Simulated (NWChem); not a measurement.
# C2H7N (SMILES CNC): PBE/cc-pVDZ

What is the electronic atomisation energy of C2H7N at PBE/cc-pVDZ? 

The calculation is run with NWChem 7.3.0.

## (1) Starting point

C2H7N: 10 atoms, total charge 0, spin state singlet. SMILES: `CNC`. The coordinates come from a PBE0-D4/def2-TZVP relaxation.

Bond lengths: C1–N2 1.445 Å, N2–C3 1.445 Å, C1–H4 1.092 Å, C1–H5 1.094 Å, C1–H6 1.104 Å, N2–H7 1.011 Å, C3–H8 1.094 Å, C3–H9 1.092 Å, C3–H10 1.104 Å. Some angles: C1–N2–C3 112.8°, C1–N2–H7 109.8°, C3–N2–H7 109.8°, N2–C1–H4 110.0°, N2–C1–H5 109.4°, N2–C1–H6 114.0°, N2–C3–H8 109.4°, N2–C3–H9 110.0°, N2–C3–H10 114.0°, H4–C1–H5 107.5°.

## (2) A single-point energy at PBE/cc-pVDZ (run 1)

sp.nw reads:

```
echo
start sp
title "C2H7N"
memory stack 880 mb heap 220 mb global 1100 mb
geometry noautosym nocenter noautoz
  C       -0.856700       0.407300      -0.748800
  N       -0.459900      -0.174400       0.512500
  C        0.945800      -0.503900       0.558500
  H       -1.910600       0.690500      -0.714000
  H       -0.740700      -0.334800      -1.544500
  H       -0.268400       1.295100      -1.038900
  H       -0.689100       0.456900       1.268600
  H        1.158300      -1.294800      -0.167100
  H        1.207400      -0.885700       1.547500
  H        1.613700       0.343700       0.326200
end
basis spherical bse
  C library cc-pVDZ
  N library cc-pVDZ
  H library cc-pVDZ
end
dft
  xc xpbe96 cpbe96
  grid fine
  convergence energy 1e-08
  maxiter 100
  mulliken
  noprint "final vectors analysis"
end
task dft energy
```

Run with:

```console
$ nwchem sp.nw > sp.out
```

Output:

```text
============================== echo of input deck ==============================
echo
start sp
title "C2H7N"
memory stack 880 mb heap 220 mb global 1100 mb
geometry noautosym nocenter noautoz
  C       -0.856700       0.407300      -0.748800
  N       -0.459900      -0.174400       0.512500
  C        0.945800      -0.503900       0.558500
[... 6 lines of this table left out ...]
  H        1.613700       0.343700       0.326200
end
basis spherical bse
  C library cc-pVDZ
  N library cc-pVDZ
  H library cc-pVDZ
end
dft
  xc xpbe96 cpbe96
  grid fine
  convergence energy 1e-08
  maxiter 100
  mulliken
  noprint "final vectors analysis"
end
task dft energy
================================================================================

             Northwest Computational Chemistry Package (NWChem) 7.3.0
             --------------------------------------------------------

           Job information
           ---------------

    nwchem branch   = 7.3.0
    use scalapack   = T
    input           = sp.nw
    prefix          = sp.
    data base       = ./sp.db
    status          = startup
[... 10 lines left out ...]
    hardfail = no
[... 38 lines left out ...]
            Nuclear Dipole moment (a.u.)
[... 84 lines left out ...]
  convergence criterion.
[... 16 lines left out ...]
          Convergence on density requested:  1.00D-05
[... 20 lines left out ...]
          Spatial weights used:  Erf1
[... 3 lines left out ...]
          Convergence aids based upon iterative change in
[... 27 lines left out ...]
 Total energy =    -135.130311
[... 1 line left out ...]
 2-e energy   =     125.260007
[... 55 lines left out ...]
         Total DFT energy =     -134.973483652804
[... 1 line left out ...]
           Coulomb energy =      149.011318089269
[... 1 line left out ...]
 Nuclear repulsion energy =       84.520065298924
[... 17 lines left out ...]
     -------------------------------------------
      Total Density - Lowdin Population Analysis
     -------------------------------------------

    Atom       Charge   Shell Charges
 -----------   ------   -------------------------------------------------------
    1 C    6     6.07   1.88  0.56  0.37  1.88  1.18  0.20
    2 N    7     6.99   1.90  0.67  0.50  2.24  1.60  0.09
    3 C    6     6.07   1.88  0.56  0.37  1.88  1.18  0.20
[... 6 lines of this table left out ...]
   10 H    1     1.00   0.63  0.29  0.08

 center of mass
 --------------
 x =  -0.20958726 y =  -0.13958955 z =   0.19159249

 moments of inertia (a.u.)
 ------------------
         114.895965960028          46.173404172619         -54.955744186672
          46.173404172619         192.983376515002          34.814304282314
         -54.955744186672          34.814304282314         151.732238145531

     Multipole analysis of the density
     ---------------------------------

     L   x y z        total         alpha         beta         nuclear
     -   - - -        -----         -----         ----         -------
     0   0 0 0     -0.000000    -13.000000    -13.000000     26.000000

     1   1 0 0      0.090509      2.231762      2.231762     -4.373015
[... 8 lines of this table left out ...]
     2   0 0 2    -14.528592    -34.381809    -34.381809     54.235026

 Task  times  cpu:       21.2s     wall:       21.2s
 Total times  cpu:       21.2s     wall:       21.2s
```

It took 22 s on 1 thread of Intel Xeon Platinum 8259CL at 2.50GHz (Skylake/Cascade Lake), shared host; peak memory 0.12 GiB.

## (3) The C atom (run 2)

run.nw reads:

```
echo
START run
memory total 2200 mb
GEOMETRY units angstrom noautosym nocenter noautoz
  C      0.000000     0.000000     0.000000
END
BASIS "ao basis" spherical bse
  C library cc-pVDZ
END
DFT
  xc xpbe96 cpbe96
  mult 3
  grid fine
  convergence energy 1e-08
  maxiter 100
  mulliken
  print low
END
TASK dft energy
```

Run the same way, it converges to -37.78854 Eh (log not shown).

## (4) The H atom at the same level (run 3)

m1.nw reads:

```
start m1
title "H PBE"
memory stack 880 mb heap 220 mb global 1100 mb
geometry noautosym nocenter noautoz
H      0.000000     0.000000     0.000000
end
basis spherical bse
* library cc-pVDZ
end
dft
xc xpbe96 cpbe96
mult 2
grid fine
convergence energy 1e-08
maxiter 100
mulliken
print low
end
task dft energy
```

Run the same way, it converges to -0.49863 Eh (log not shown).

## (5) The N atom, same level (run 4)

a.nw reads:

```
start a
title "N PBE"
memory stack 880 mb heap 220 mb global 1100 mb

geometry units angstroms noautosym nocenter noautoz
  N        0.000000       0.000000       0.000000
end

basis spherical bse
  * library cc-pVDZ
end

dft
  xc xpbe96 cpbe96
  mult 4
  grid fine
  convergence energy 1e-08
  maxiter 100
  mulliken
  noprint "final vectors analysis"
end

task dft energy
```

Run the same way, it converges to -54.51718 Eh (log not shown).

## (6) The series

```csv
run,level,partner,energy (Eh),wall time
1,PBE/cc-pVDZ,base,-134.973484,22 s
2,UPBE/cc-pVDZ,atoms,-37.788538,0.93 s
3,UPBE/cc-pVDZ,atoms,-0.498628,0.71 s
4,UPBE/cc-pVDZ,atoms,-54.517180,0.97 s
```

## (7) Summary of results

At PBE/cc-pVDZ:

```
                     quantity         value
         N atom: total energy  -54.51718 Eh
                 N atom: ⟨S²⟩         3.751
electronic atomisation energy     37.792 eV
```

What this shows: Taking the molecule apart into free atoms costs 37.79 eV (3646 kJ/mol), before zero-point energy and without spin-orbit coupling. All runs together took 25 s, the longest 22 s.
